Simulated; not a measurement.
# Ga2W: one candidate structure, part 2 of 2

Aim: relax Ga2W from this start, cubic Laves (C15) type (Fd-3m, No. 227), and see where it ends.

DFT PBE, scalar-relativistic, plane waves, PAW. Earlier steps stand in the parts before.

## 4. Relaxing cell and atoms

input.yaml reads:

```yaml
crystal:
  lattice:
    - [0.0, 3.5663560428, 3.5663560428]
    - [3.5663560428, 0.0, 3.5663560428]
    - [3.5663560428, 3.5663560428, 0.0]
  atoms:
    - { symbol: Ga, position: [0.125, 0.125, 0.125] }
    - { symbol: Ga, position: [0.625, 0.125, 0.125] }
    - { symbol: Ga, position: [0.125, 0.125, 0.625] }
    - { symbol: Ga, position: [0.125, 0.625, 0.125] }
    - { symbol: W, position: [0.5, 0.5, 0.5] }
    - { symbol: W, position: [0.75, 0.75, 0.75] }
basis:
  ecutwfc: 420
kpoints:
  mp_grid: { grid: [10, 10, 10] }
hamiltonian:
  xc: pbe
scf:
  occupations: { method: gaussian, width: 0.1 }
output:
  forces: true
  stress: true
  eigenvalues: true
relax:
  adjacent_minimum: "off"
  f_tol: 0.01
  max_steps: 80
  cell: { stress_tol: 0.05 }
```

Launch:

```console
dft run input.yaml --threads 1 --pin off --max-ram 2560MiB --backend cpu --events-out ev --progress --plain --runs-dir out
```

Standard output (excerpt; [...] marks lines left out):

```text
Warning: RAYON_NUM_THREADS=1 ignored (pool sized by the plan → 1); use --threads N
[...]
Pseudopotentials: kind: paw
Pseudopotential: Ga, paw, valence charge 13, recommended cutoff 420 eV (normal), Ga.paw
Pseudopotential: W, paw, valence charge 14, recommended cutoff 420 eV (normal), W.paw
Functional definition: PBE
[...]
Crystal: 6 atoms, lattice volume = 90.720 Å³
Basis set: ecut = 420 eV, 1807 PW (Γ), exchange–correlation on 72×72×72 points (8 copies of the dense FFT grid, shifted against one another)
Bands: 48, of which v1, the nominal top of the filled ones, is band 40 counted from 1 (39 counted from 0)
Symmetry: 48 space group operations
Space group: Fd-3m (ITA 227), of the structure as read, at distance tolerance 4.5e-5 Å
k-points: 47 of 1000
[...]
SCF iter   1: F=—  HF=-35898.402262 eV  |F-HF|=—  |Δ(HF+E_count)|=         —  Δρ=3.72e-3  dr2=7.72e-3  ethr=1.77e-3  ⟨swp⟩=6.0  Hψ=9125  notcnv=0
[...]
  atom   6  W     -0.00000000    -0.00000000     0.00000000
[...]
--- Stress (GPa, compression-positive) ---
        0.023935       0.000000       0.000000
       -0.000000       0.023935      -0.000000
       -0.000000       0.000000       0.023935
  P = ⅓ Tr σ = 0.0239 GPa (0.239 kbar)
--- Band table (eV; the first three rows and the last of 47) ---
[...]
--- Relaxed structure (1 steps of the walk, 1 accepted, 1 SCFs on fresh bases) ---
  F+E_penalty+E_count = -35898.40140013 eV   max|allowed force component| = 4.240e-18 eV/Å   (the final SCF, on the basis selected at the relaxed cell)
  cell:  # Å, volume = 90.7202 Å³
    - [0.0, 3.5663560428, 3.5663560428]
    - [3.5663560428, 0.0, 3.5663560428]
    - [3.5663560428, 3.5663560428, 0.0]
  atoms:
    - { symbol: Ga, position: [0.125, 0.125, 0.125] }
    - { symbol: Ga, position: [0.625, 0.125, 0.125] }
    - { symbol: Ga, position: [0.125, 0.125, 0.625] }
    - { symbol: Ga, position: [0.125, 0.625, 0.125] }
    - { symbol: W, position: [0.5, 0.5, 0.5] }
    - { symbol: W, position: [0.7500000000000001, 0.7500000000000001, 0.7500000000000001] }
```

It took 34 s on 1 thread of Arm Neoverse V1, shared host; peak memory 0.46 GiB.

Step by step:

```csv
step,energy from step 1 (eV/cell),largest force component (eV/Å),pressure (GPa),volume (Å³)
1,0.0000,0.0000,0.02,90.72
2,0.0000,0.0000,0.02,90.72
```

Step 1 is the start. Step 2 repeats the geometry before it on a plane-wave basis chosen anew for that cell, so its energy need not be comparable with the rows above.

Lengths and angles in the start's conventional setting:

|  | before | after | change |
| --- | --- | --- | --- |
| a (Å) | 7.133 | 7.133 | 0.0 % |
| b (Å) | 7.133 | 7.133 | 0.0 % |
| c (Å) | 7.133 | 7.133 | 0.0 % |
| volume (Å³/atom) | 15.12 | 15.12 | 0.0 % |
| shortest distance (Å) | 2.522 | 2.522 | 0.0 % |
| space group (0.01 Å) | Fd-3m | Fd-3m | same |

Forces and stress were held to the start's 48 operations: a distortion of lower symmetry was not tested.

## 5. Results

The summary covers parts 1 to 2. Changes of volume or cell count from the first structure of part 1.

Formation energies count from the elements, computed with the same settings in runs not shown here.

```
                          quantity                                                                      value
               cell (conventional)  a = 7.133 Å, b = 7.133 Å, c = 7.133 Å, α = 90.00°, β = 90.00°, γ = 90.00°
                       space group                                                            Fd-3m (No. 227)
                            volume                                                              15.12 Å³/atom
                   gap on the mesh                                                               none (metal)
formation energy from the elements                                                             +0.557 eV/atom
```

**Reading.** The space group stayed Fd-3m, and from the first guess the volume went from 17.20 to 15.12 Å³/atom. The formation energy of +0.56 eV/atom is positive, so the elements lie lower than this structure; another structure of the compound can lie lower. Spin-orbit coupling is left out for W.
